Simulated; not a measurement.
# BaHfS3: what a guessed cell relaxes into, part 3 of 3

Where does this trial cell of BaHfS3 go when cell and atoms are let free, and does the end survive a random kick?

DFT PBE, scalar-relativistic, plane waves, PAW. The steps go on from the part before.

## 8. The kicked end on a coarse mesh

The end of the kicked run is made exact in the group found at a tolerance of 0.05 Å and reduced to its primitive cell.

The input, input.yaml:

```yaml
crystal:
  lattice:
    - [5.0775334393, 0.0, 0.0]
    - [0.001685651, 7.0196258559, 0.0]
    - [0.002363639, 0.0694065572, 7.0225234381]
  atoms:
    - { symbol: Ba, position: [0.5050865814, 0.9781329473, 0.4763602976] }
    - { symbol: Ba, position: [0.4943640282, 0.4948582351, 0.010213221] }
    - { symbol: Hf, position: [0.0009371647, 0.4873670211, 0.49986642] }
    - { symbol: Hf, position: [0.0004577278, 0.9945743788, 0.9872625421] }
    - { symbol: S, position: [0.0050529844, 0.8044657355, 0.6985123373] }
    - { symbol: S, position: [0.9942336618, 0.7135422168, 0.2117501906] }
    - { symbol: S, position: [0.5001156072, 0.5019211696, 0.5051342651] }
    - { symbol: S, position: [0.0051417824, 0.205460274, 0.2987413971] }
    - { symbol: S, position: [0.9947029252, 0.3134731137, 0.8128461678] }
    - { symbol: S, position: [0.4999075367, 0.006204908, 0.9993131613] }
basis:
  ecutwfc: 420
kpoints:
  mp_grid: { grid: [4, 4, 4] }
hamiltonian:
  xc: pbe
scf:
  occupations: { method: gaussian, width: 0.1 }
  lower_state_search: "off"
output:
  forces: true
  stress: true
  eigenvalues: true
```

The run is started by

```sh
$ dft run input.yaml --threads 4 --pin off --max-ram 8192MiB --backend cpu --events-out ev --progress --plain --runs-dir out
```

Output, cut to the lines that bear on the results:

```text
[...]
SCF converged after 7 iterations
Free energy (F): -48772.588756 eV
[...]
E sigma→0 (E₀):  -48772.588756 eV
Fermi energy:    9.062678 eV
[...]
--- Forces (eV/Å), atoms counted from 1 ---
  atom   1  Ba    -0.00014010     0.01388866     0.01758804
  atom   2  Ba     0.00091977     0.00966055    -0.00336994
  atom   3  Hf    -0.00428196     0.18438543     0.09041678
[...]
  atom   5  S     -0.01402084    -0.11171939    -0.04455421
  atom   6  S      0.01711714    -0.08402965    -0.03288524
  atom   7  S      0.00096430     0.00166262    -0.00772520
  atom   8  S     -0.01425383    -0.07590783    -0.08946544
[...]
--- Stress (GPa, compression-positive) ---
        0.099858       0.000104      -0.003434
        0.000104      -0.361724      -0.042212
       -0.003434      -0.042212      -0.364844
  P = ⅓ Tr σ = -0.2089 GPa (-2.089 kbar)
--- Band table (eV; the first three rows and the last of 36) ---
[...]
```

It took 5.6 s on 4 threads of AMD EPYC 9R45 (Zen 5), shared host; peak memory 0.94 GiB.

The probe gives pressure -0.2 GPa, largest force 0.21 eV/Å, gap on this mesh 0.92 eV. The coarse relaxation is skipped.

## 9. Final relaxation (after the kick)

Edit input.yaml of step 8 so:

```diff
@@ -19,3 +19,3 @@
 kpoints:
-  mp_grid: { grid: [4, 4, 4] }
+  mp_grid: { grid: [6, 4, 4] }
 hamiltonian:
@@ -23,4 +23,3 @@
 scf:
-  occupations: { method: gaussian, width: 0.1 }
-  lower_state_search: "off"
+  occupations: { method: gaussian, width: 0.02 }
 output:
@@ -29 +28,10 @@
   eigenvalues: true
+  write_density: true
+  write_potential: true
+  elf: true
+  volumetric_format: npy
+relax:
+  adjacent_minimum: "off"
+  f_tol: 0.01
+  max_steps: 80
+  cell: { stress_tol: 0.05 }
```

The run is started by

```sh
$ dft run input.yaml --threads 4 --pin off --max-ram 8192MiB --backend cpu --events-out ev --progress --plain --runs-dir out
```

Output:

```text
Warning: RAYON_NUM_THREADS=4 ignored (pool sized by the plan → 4); use --threads N
[... 10 set-up lines as earlier in the session ...]
Crystal: 10 atoms, lattice volume = 250.299 Å³
Basis set: ecut = 420 eV, 4921 PW (Γ), exchange–correlation on 72×96×96 points (8 copies of the dense FFT grid, shifted against one another)
Bands: 65, of which v1, the nominal top of the filled ones, is band 54 counted from 1 (53 counted from 0)
[... 2 set-up lines as earlier in the session ...]
k-points: 52 of 96 (time reversal used)
[... 10 set-up lines as earlier in the session ...]
SCF iter   1: F=—  HF=-48772.595396 eV  |F-HF|=—  |Δ(HF+E_count)|=         —  Δρ=1.59e-3  dr2=8.51e-3  ethr=1.77e-3  ⟨swp⟩=8.1  Hψ=14104  notcnv=0  defer=19
preconditioner: auto → Resta (q_TF=auto, 2.372 Å⁻¹)  ε∞=4.7  [insulator: Δε(μ)=0.898 eV  Ē_g=11.481 eV  σ=0.020 eV  W_gap=1.00  n_scr=62 (ndim 8)  ℏωp=22.0 eV  f_vac=0.009  D(μ)=0.00/eV (n_scr^D=0)  ε∞_Penn≈4.7]
SCF iter   2: F=—  HF=-48772.595863 eV  |F-HF|=—  |Δ(HF+E_count)|=   4.67e-4  Δρ=7.64e-4  dr2=1.37e-3  ethr=7.88e-6  ⟨swp⟩=2.5  Hψ=7094  notcnv=0  defer=229
SCF iter   3: F=—  HF=-48772.596264 eV  |F-HF|=—  |Δ(HF+E_count)|=   4.01e-4  Δρ=2.13e-4  dr2=1.25e-4  ethr=1.27e-6  ⟨swp⟩=2.0  Hψ=5174  notcnv=0  defer=229
SCF iter   4: F=—  HF=-48772.596297 eV  |F-HF|=—  |Δ(HF+E_count)|=   3.30e-5  Δρ=1.02e-4  dr2=2.97e-5  ethr=1.16e-7  ⟨swp⟩=2.0  Hψ=5952  notcnv=0  defer=229
SCF iter   5: F=—  HF=-48772.596700 eV  |F-HF|=—  |Δ(HF+E_count)|=   4.03e-4  Δρ=3.44e-5  dr2=3.90e-6  ethr=2.75e-8  ⟨swp⟩=2.0  Hψ=5958  notcnv=0  defer=229
SCF iter   6: F=—  HF=-48772.596701 eV  |F-HF|=—  |Δ(HF+E_count)|=   1.23e-7  Δρ=1.42e-5  dr2=8.94e-7  ethr=3.61e-9  ⟨swp⟩=2.0  Hψ=5916  notcnv=0  defer=229
SCF iter   7: F=-48772.596701 eV  HF=-48772.596701 eV  |F-HF|=2.20e-8  |Δ(HF+E_count)|=   3.91e-7  Δρ=3.44e-6  dr2=6.01e-8  ethr=9.26e-11  ⟨swp⟩=14.5  Hψ=28484  notcnv=0
SCF 1 converged in 7 iterations: F = -48772.596701 eV  dr2 = 6.01e-8
relax step   1: F+E_penalty+E_count = -48772.59670096 eV  Δ(F+E_penalty+E_count) = +0.000e0 eV  max|allowed force component| = 2.167e-1 eV/Å  Δτ_max = 0.0000 Å  P = -0.214 GPa  Ω = 250.299 Å³  (7 SCF iters, dr2 threshold 1.00e-7 eV, accepted)
Crystal: 10 atoms, lattice volume = 249.071 Å³
Basis set: ecut = 420 eV, 4881 PW (Γ), exchange–correlation on 72×96×96 points (8 copies of the dense FFT grid, shifted against one another)
[... 2 set-up lines as earlier in the session ...]
iter 1 solved again at ethr=1.44e-5 eV; its pass at ethr=3.10e-3 eV (dr2=1.56e-2 eV) is discarded
SCF iter   1: F=—  HF=-48772.615145 eV  |F-HF|=—  |Δ(HF+E_count)|=         —  Δρ=2.58e-3  dr2=1.54e-2  ethr=1.44e-5  ⟨swp⟩=3.4  Hψ=15904  notcnv=0  defer=2
preconditioner: auto → Resta (q_TF=auto, 2.374 Å⁻¹)  ε∞=4.7  [insulator: Δε(μ)=0.901 eV  Ē_g=11.490 eV  σ=0.020 eV  W_gap=1.00  n_scr=62 (ndim 8)  ℏωp=22.1 eV  f_vac=0.008  D(μ)=0.00/eV (n_scr^D=0)  ε∞_Penn≈4.7]
SCF iter   2: F=—  HF=-48772.611644 eV  |F-HF|=—  |Δ(HF+E_count)|=   3.50e-3  Δρ=1.21e-3  dr2=2.30e-3  ethr=1.42e-5  ⟨swp⟩=2.6  Hψ=6139  notcnv=0  defer=2
SCF iter   3: F=—  HF=-48772.611257 eV  |F-HF|=—  |Δ(HF+E_count)|=   3.86e-4  Δρ=2.55e-4  dr2=9.49e-5  ethr=2.13e-6  ⟨swp⟩=2.1  Hψ=6217  notcnv=0  defer=5
SCF iter   4: F=—  HF=-48772.611811 eV  |F-HF|=—  |Δ(HF+E_count)|=   5.54e-4  Δρ=5.59e-5  dr2=9.24e-6  ethr=8.79e-8  ⟨swp⟩=2.0  Hψ=6050  notcnv=0  defer=5
SCF iter   5: F=—  HF=-48772.611805 eV  |F-HF|=—  |Δ(HF+E_count)|=   5.99e-6  Δρ=2.69e-5  dr2=1.69e-6  ethr=9.26e-10  ⟨swp⟩=14.7  Hψ=36287  notcnv=0
SCF iter   6: F=-48772.611806 eV  HF=-48772.611805 eV  |F-HF|=9.75e-8  |Δ(HF+E_count)|=   3.05e-7  Δρ=7.99e-6  dr2=1.52e-7  ethr=9.26e-10  ⟨swp⟩=10.9  Hψ=31474  notcnv=0
SCF 2 converged in 6 iterations: F = -48772.611806 eV  dr2 = 1.52e-7
relax step   2: F+E_penalty+E_count = -48772.61180559 eV  Δ(F+E_penalty+E_count) = -1.510e-2 eV  max|allowed force component| = 1.879e-1 eV/Å  Δτ_max = 0.0405 Å  P = +0.159 GPa  Ω = 249.071 Å³  energy of the carried Pulay correction = +1.010e-4 eV  (6 SCF iters, dr2 threshold 1.00e-6 eV, accepted)
Crystal: 10 atoms, lattice volume = 248.484 Å³
Basis set: ecut = 420 eV, 4875 PW (Γ), exchange–correlation on 72×96×96 points (8 copies of the dense FFT grid, shifted against one another)
iter 1 solved again at ethr=8.38e-5 eV; its pass at ethr=3.10e-3 eV (dr2=9.05e-2 eV) is discarded
SCF iter   1: F=—  HF=-48772.645612 eV  |F-HF|=—  |Δ(HF+E_count)|=         —  Δρ=4.92e-3  dr2=9.09e-2  ethr=8.38e-5  ⟨swp⟩=3.1  Hψ=14331  notcnv=0  defer=2
preconditioner: auto → Resta (q_TF=auto, 2.375 Å⁻¹)  ε∞=4.7  [insulator: Δε(μ)=0.887 eV  Ē_g=11.495 eV  σ=0.020 eV  W_gap=1.00  n_scr=62 (ndim 8)  ℏωp=22.1 eV  f_vac=0.008  D(μ)=0.00/eV (n_scr^D=0)  ε∞_Penn≈4.7]
SCF iter   2: F=—  HF=-48772.622300 eV  |F-HF|=—  |Δ(HF+E_count)|=   2.33e-2  Δρ=2.26e-3  dr2=1.40e-2  ethr=8.38e-5  ⟨swp⟩=3.1  Hψ=5461  notcnv=0  defer=2
SCF iter   3: F=—  HF=-48772.618611 eV  |F-HF|=—  |Δ(HF+E_count)|=   3.69e-3  Δρ=4.51e-4  dr2=3.33e-4  ethr=1.30e-5  ⟨swp⟩=3.2  Hψ=7355  notcnv=0  defer=2
SCF iter   4: F=—  HF=-48772.619140 eV  |F-HF|=—  |Δ(HF+E_count)|=   5.29e-4  Δρ=8.10e-5  dr2=1.96e-5  ethr=3.09e-7  ⟨swp⟩=2.0  Hψ=5922  notcnv=0  defer=2
SCF iter   5: F=—  HF=-48772.619145 eV  |F-HF|=—  |Δ(HF+E_count)|=   4.77e-6  Δρ=4.58e-5  dr2=6.19e-6  ethr=1.81e-8  ⟨swp⟩=2.7  Hψ=6223  notcnv=0  defer=2
SCF iter   6: F=-48772.619140 eV  HF=-48772.619139 eV  |F-HF|=1.91e-7  |Δ(HF+E_count)|=   5.06e-6  Δρ=1.43e-5  dr2=5.54e-7  ethr=9.26e-10  ⟨swp⟩=12.4  Hψ=32024  notcnv=0
SCF 3 converged in 6 iterations: F = -48772.619140 eV  dr2 = 5.54e-7
relax step   3: F+E_penalty+E_count = -48772.61913968 eV  Δ(F+E_penalty+E_count) = -7.334e-3 eV  max|allowed force component| = 2.273e-1 eV/Å  Δτ_max = 0.0563 Å  P = +0.242 GPa  Ω = 248.484 Å³  energy of the carried Pulay correction = +1.493e-4 eV  (6 SCF iters, dr2 threshold 1.00e-6 eV, accepted)
[... 12 lines left out ...]
relax step   4: F+E_penalty+E_count = -48772.63656618 eV  Δ(F+E_penalty+E_count) = -1.743e-2 eV  max|allowed force component| = 1.095e-2 eV/Å  Δτ_max = 0.1375 Å  P = +0.037 GPa  Ω = 248.640 Å³  energy of the carried Pulay correction = +1.365e-4 eV  (7 SCF iters, dr2 threshold 1.00e-6 eV, accepted)
[... 12 lines left out ...]
relax step   5: F+E_penalty+E_count = -48772.63698248 eV  Δ(F+E_penalty+E_count) = -4.163e-4 eV  max|allowed force component| = 2.437e-3 eV/Å  Δτ_max = 0.0308 Å  P = +0.001 GPa  Ω = 248.760 Å³  energy of the carried Pulay correction = +1.266e-4 eV  (7 SCF iters, dr2 threshold 2.24e-8 eV, accepted)
[... 13 lines left out ...]
relax step   6: F+E_penalty+E_count = -48772.63701122 eV  Δ(F+E_penalty+E_count) = -2.874e-5 eV  max|allowed force component| = 3.367e-3 eV/Å  Δτ_max = 0.0132 Å  P = +0.009 GPa  Ω = 248.731 Å³  energy of the carried Pulay correction = +1.290e-4 eV  (9 SCF iters, accepted)
[... 1 set-up line as earlier in the session ...]
iter 1 solved again at ethr=1.63e-7 eV; its pass at ethr=3.10e-3 eV (dr2=1.76e-4 eV) is discarded
SCF iter   1: F=—  HF=-48772.636444 eV  |F-HF|=—  |Δ(HF+E_count)|=         —  Δρ=7.23e-6  dr2=1.74e-8  ethr=1.63e-7  ⟨swp⟩=3.7  Hψ=24378  notcnv=0  defer=1
eigensolver tolerance schedule: the retry pair's looser diagonalisation over-reported the residual by 10105.26 of it (diagonalisation noise at 1.13 of the residual, at the tolerance the schedule requests for it); recorded, not acted on — ethr = c·dr2/N_el stays at c = 1.0e-1
SCF iter   2: F=—  HF=-48772.636883 eV  |F-HF|=—  |Δ(HF+E_count)|=   4.39e-4  Δρ=4.23e-6  dr2=1.28e-8  ethr=1.61e-11  ⟨swp⟩=3.2  Hψ=9026  notcnv=0  defer=1
SCF iter   3: F=—  HF=-48772.636883 eV  |F-HF|=—  |Δ(HF+E_count)|=   1.20e-8  Δρ=2.35e-6  dr2=2.36e-9  ethr=1.18e-11  ⟨swp⟩=2.1  Hψ=5804  notcnv=0  defer=1
SCF iter   4: F=—  HF=-48772.636883 eV  |F-HF|=—  |Δ(HF+E_count)|=   8.30e-9  Δρ=6.82e-7  dr2=4.36e-10  ethr=2.18e-12  ⟨swp⟩=2.0  Hψ=5661  notcnv=0  defer=1
SCF iter   5: F=-48772.636883 eV  HF=-48772.636883 eV  |F-HF|=1.46e-11  |Δ(HF+E_count)|=  5.68e-10  Δρ=1.45e-7  dr2=2.01e-11  ethr=1.00e-12  ⟨swp⟩=5.9  Hψ=19192  notcnv=0
SCF 7 converged in 5 iterations: F = -48772.636883 eV  dr2 = 2.01e-11
relax step   7: F+E_penalty+E_count = -48772.63688272 eV  Δ(F+E_penalty+E_count) = +1.285e-4 eV  max|allowed force component| = 3.367e-3 eV/Å  Δτ_max = 0.0000 Å  P = +0.009 GPa  Ω = 248.731 Å³  stress off target by 1.05e-2 GPa  SCF on the basis re-selected at this cell (its energy is not comparable with the rows above)  (5 SCF iters)
basis re-selected at this cell: Δ(F+E_penalty+E_count) = +1.285e-4 eV, ΔP = -0.000 GPa vs the last step (what re-selecting the basis moved, of the pressure what is left beyond the Pulay correction that the steps carried, after the strain that the cell walked since its last selection, with what the two solves' SCF thresholds leave and, on support functions, any second-order correction that the steps lacked; it is no measure of the basis error at this ecutwfc). This SCF's stress stands 1.05e-2 GPa from its target on what of the cell is left free (relax.cell.stress_tol is 5.00e-2 GPa) and its largest allowed force component is 3.37e-3 eV/Å (relax.f_tol is 1.00e-2 eV/Å): within both
SCF converged after 5 iterations
Free energy (F): -48772.636883 eV
Harris-Foulkes:  -48772.636883 eV  (|F-HF|=1.46e-11)
Internal energy: -48772.636883 eV  (E = F + TS)
E sigma→0 (E₀):  -48772.636883 eV
Fermi energy:    9.120974 eV
--- Per-component energies (eV) ---
  E_band       = -492.335243
  E_kinetic    = 1820.840329
  E_local      = -16907.852413  (includes V_loc(G=0)·N_el)
  E_nonlocal   = -2204.895026
  E_hartree    = 7690.319045
  E_xc         = -1521.697375
  E_vxc        = -1331.856662  (∫ρ·V_xc dr)
  E_paw        = -27906.151168  (= ΣΔE_a)
  E_vpaw       = 2750.790300  (= ΣTr[D̂ρ^β])
  E_aug_tail   = 0.000003  (compensation charges beyond the density's cutoff)
  E_ewald      = -9743.200278
  E_smearing   = -0.000000  (= −TS)
  E_closure    = 0.000000  (closes the sum)
  Σ components = -48772.636883   (vs F -48772.636883, Δ=0.00e0)
--- Forces (eV/Å), atoms counted from 1 ---
  atom   1  Ba     0.00004273     0.00155582    -0.00252504
  atom   2  Ba     0.00013534    -0.00055207     0.00103689
  atom   3  Hf    -0.00001286    -0.00209578    -0.00224086
  atom   4  Hf    -0.00041262     0.00140730     0.00336745
  atom   5  S      0.00002897     0.00099291     0.00150996
  atom   6  S      0.00052936     0.00143151    -0.00141617
  atom   7  S      0.00017003     0.00107520     0.00074926
  atom   8  S     -0.00020923    -0.00242194    -0.00073314
  atom   9  S     -0.00059780    -0.00148057     0.00077512
  atom  10  S      0.00032604     0.00008743    -0.00052355
  max |Σ_I F_I| component: 1.91e-7 eV/Å
--- Stress (GPa, compression-positive) ---
        0.007364       0.000233       0.000296
        0.000233       0.010423      -0.000112
        0.000296      -0.000112       0.009970
  P = ⅓ Tr σ = 0.0093 GPa (0.093 kbar)
--- Band table (eV; the first three rows and the last of 52) ---
  k-point 0: bands = ["-53.4997", "-53.4989", "-22.1640", "-22.1630", "-22.1491", "-22.1491", "-22.1394", "-22.1394", "-18.1181", "-18.1091", "-3.8912", "-3.7945", "-3.7944", "-3.4558", "-3.4555", "-3.4548", "-3.4548", "-3.4518", "-3.4518", "-3.4510", "-3.4510", "-3.4436", "-3.4412", "-3.4378", "-3.4378", "-3.4301", "-3.4301", "-3.3374", "-3.3373", "-3.3171", "-3.2741", "-3.1548", "-2.7803", "-2.7696", "-2.0883", "-2.0882", "3.9929", "4.7637", "5.1492", "5.7143", "5.7750", "5.7750", "6.0463", "6.0463", "6.5743", "7.1243", "7.1243", "7.6802", "7.7525", "7.7526", "7.7896", "8.3882", "8.5095", "8.5096", "9.5624", "9.5624", "9.8564", "11.1892", "11.8367", "11.9019", "11.9020", "11.9098", "12.1889", "12.5011", "13.1892"]
  k-point 1: bands = ["-53.4997", "-53.4989", "-22.1639", "-22.1631", "-22.1477", "-22.1477", "-22.1408", "-22.1408", "-18.1166", "-18.1103", "-4.0092", "-3.9233", "-3.6918", "-3.4754", "-3.4636", "-3.4550", "-3.4546", "-3.4540", "-3.4520", "-3.4518", "-3.4513", "-3.4441", "-3.4433", "-3.4414", "-3.4399", "-3.4392", "-3.4295", "-3.4058", "-3.3120", "-3.2815", "-3.2045", "-2.9473", "-2.7141", "-2.7132", "-2.2245", "-2.1480", "4.2663", "5.0417", "5.2679", "5.4406", "5.6984", "5.7495", "5.8869", "6.2201", "6.8717", "6.9371", "6.9875", "7.3104", "7.3178", "7.6455", "7.6793", "8.0674", "8.1587", "8.2391", "9.9673", "10.0695", "10.4907", "11.5744", "11.6058", "11.6499", "11.9870", "12.0393", "12.2059", "12.8391", "13.3465"]
  k-point 2: bands = ["-53.4997", "-53.4989", "-22.1639", "-22.1631", "-22.1446", "-22.1446", "-22.1439", "-22.1439", "-18.1135", "-18.1132", "-4.0487", "-4.0485", "-3.5765", "-3.5759", "-3.4719", "-3.4713", "-3.4541", "-3.4533", "-3.4526", "-3.4518", "-3.4505", "-3.4497", "-3.4427", "-3.4419", "-3.4412", "-3.4404", "-3.4284", "-3.4277", "-3.2980", "-3.2978", "-2.8996", "-2.8993", "-2.6906", "-2.6903", "-2.2804", "-2.2801", "4.8096", "4.8107", "5.5268", "5.5277", "5.7366", "5.7370", "6.0009", "6.0022", "6.6543", "6.6558", "6.9511", "6.9515", "7.4323", "7.4329", "7.4953", "7.4959", "8.1436", "8.1446", "10.7304", "10.7318", "11.0013", "11.0022", "11.2801", "11.2807", "12.1674", "12.1679", "12.8068", "12.8100", "13.4213"]
  k-point 51: bands = ["-53.4997", "-53.4988", "-22.1715", "-22.1707", "-22.1493", "-22.1492", "-22.1389", "-22.1389", "-18.1096", "-18.1093", "-3.9282", "-3.9282", "-3.7809", "-3.7807", "-3.4561", "-3.4556", "-3.4533", "-3.4533", "-3.4492", "-3.4492", "-3.4449", "-3.4448", "-3.4397", "-3.4391", "-3.4353", "-3.4353", "-3.4334", "-3.4334", "-3.2868", "-3.2868", "-3.1492", "-3.1490", "-2.2118", "-2.2115", "-1.9725", "-1.9723", "3.8577", "3.8580", "4.8272", "4.8273", "5.1472", "5.1475", "6.2051", "6.2051", "6.5058", "6.5064", "6.7062", "6.7065", "7.1152", "7.1155", "7.2799", "7.2800", "8.4446", "8.4447", "11.3873", "11.3877", "12.0156", "12.0157", "12.3930", "12.3931", "13.3699", "13.3704", "13.7683", "13.7684", "13.8969"]
--- Relaxed structure (6 steps of the walk, 6 accepted, 1 SCFs on fresh bases) ---
  F+E_penalty+E_count = -48772.63688272 eV   max|allowed force component| = 3.367e-3 eV/Å   (the final SCF, on the basis selected at the relaxed cell)
  cell:  # Å, volume = 248.7307 Å³
    - [5.098909502793388, -0.0006096158420379813, -0.0008418738114467104]
    - [0.0008499612709497165, 6.9842512003392425, -0.034489451404597866]
    - [0.0012008963646522332, 0.034553100018158665, 6.984279921103396]
  atoms:
    - { symbol: Ba, position: [0.5000303391221622, 1.0000357186346966, 0.500198097356179] }
    - { symbol: Ba, position: [0.4999510639631685, 0.5000720303521982, -7.209984893577015e-5] }
    - { symbol: Hf, position: [1.9706056141759784e-6, 0.5000042520102568, 0.49999948440035014] }
    - { symbol: Hf, position: [5.950089789837724e-5, 0.9999781680908061, 0.9999873138954786] }
    - { symbol: S, position: [1.873318956455776e-5, 0.8010049525479499, 0.6989562066460602] }
    - { symbol: S, position: [0.9999225293099856, 0.6989625081942872, 0.1989798001636001] }
    - { symbol: S, position: [0.49998987338422757, 0.4999499188348763, 0.4999795710249887] }
    - { symbol: S, position: [3.282245797304061e-5, 0.19900951771421327, 0.3009929376075179] }
    - { symbol: S, position: [0.9999879483649456, 0.30102459101659695, 0.8010063261425245] }
    - { symbol: S, position: [0.50000521850446, -4.165749588019591e-5, 0.9999723625122371] }
```

Run time: 68 s. Hardware: 4 threads of AMD EPYC 9R45 (Zen 5), shared host; peak memory 1.1 GiB.

Relaxation path:

```csv
step,energy from step 1 (eV/cell),largest force component (eV/Å),pressure (GPa),volume (Å³)
1,0.0000,0.2167,-0.21,250.30
2,-0.0151,0.1879,0.16,249.07
3,-0.0224,0.2273,0.24,248.48
4,-0.0399,0.0109,0.04,248.64
5,-0.0403,0.0024,0.00,248.76
6,-0.0403,0.0034,0.01,248.73
7,-0.0402,0.0034,0.01,248.73
```

Step 1 is the start. Step 7 repeats the geometry before it on a plane-wave basis chosen anew for that cell, so its energy need not be comparable with the rows above.

|  | before | after | change |
| --- | --- | --- | --- |
| a (Å) | 5.078 | 5.099 | +0.4 % |
| b (Å) | 7.020 | 6.984 | -0.5 % |
| c (Å) | 7.023 | 6.984 | -0.5 % |
| α (°) | 89.43 | 90.00 | +0.6 % |
| β (°) | 89.98 | 90.00 | 0.0 % |
| γ (°) | 89.99 | 90.00 | 0.0 % |
| volume (Å³/atom) | 25.03 | 24.87 | -0.6 % |
| shortest distance (Å) | 2.439 | 2.520 | +3.3 % |
| space group (0.01 Å) | P1 | P4/mbm | changed |

Density in a lattice plane of the grid's cell (edges 5.10 and 6.98 Å, at 0.000 of the third edge), which holds Ba and Hf and S.

Ten even steps from ' ' (-0.04 e/Å³) to '@' (35.47 e/Å³):
```
++==..                          ..==
..                                  
                                    
                                    
                                    
                                    
                                    
                                    
                                    
                                    
                                    
                                    
                                    
                                    
                                    
                                    
                                    
..                                  
++==..                          ..==
@@##::                          ::##
```
Columns run along the first of these edges and rows up along the second, over one cell in 18 and 20 even steps from the bottom left corner. Atoms in the plane (fractional): Ba at (0.50, 0.50), Hf at (0.00, 1.00), S at (0.50, 1.00).

ELF in the same plane.

Ten even steps from '0' (0.03) to '9' (0.88):
```
998426995359962489
764115899999851146
110003689998630001
111001245654210011
333100000000000133
543200012321000234
543100479997400134
331004899999840013
100017983138971000
000028970007982000
100017983138971000
331004899999840013
543100479997400134
543200012321000234
333100000000000133
111001245654210011
110003689998630001
764115899999851146
998426995359962489
899526981018962599
```
Columns run along the first of these edges and rows up along the second, over one cell in 18 and 20 even steps from the bottom left corner. Atoms in the plane (fractional): Ba at (0.50, 0.50), Hf at (0.00, 1.00), S at (0.50, 1.00).

Both are smooth fields of the valence electrons: close to the nuclei they are not physical.

The highest ELF values outside the cores: 0.88 in the shell around S, 0.9 Å from S.

## 10. What came out

The summary covers parts 1 to 3.

| quantity | value |
| --- | --- |
| symmetry at the first end (tolerance 0.02 Å) | space group P4/mbm (No. 127) |
| conventional cell | a = 6.985 Å, b = 6.985 Å, c = 5.098 Å, α = 90.00°, β = 90.00°, γ = 90.00° |
| volume | 24.87 Å³/atom |
| energy over the elements | -1.85 eV/atom |
| gap on the mesh | 0.88 eV |

What this shows: The space group P4/mbm (No. 127) is kept, at nearly the size of the first guess. It lies below the elements, which doesn't yet make it stable: competing phases were not computed in this session. The kicked cell came back to the same energy, so the end is stable against the distortions that fit this cell and this draw; modes that don't fit the cell aren't tested. These runs have no spin-orbit coupling; with Hf it would split and shift bands.
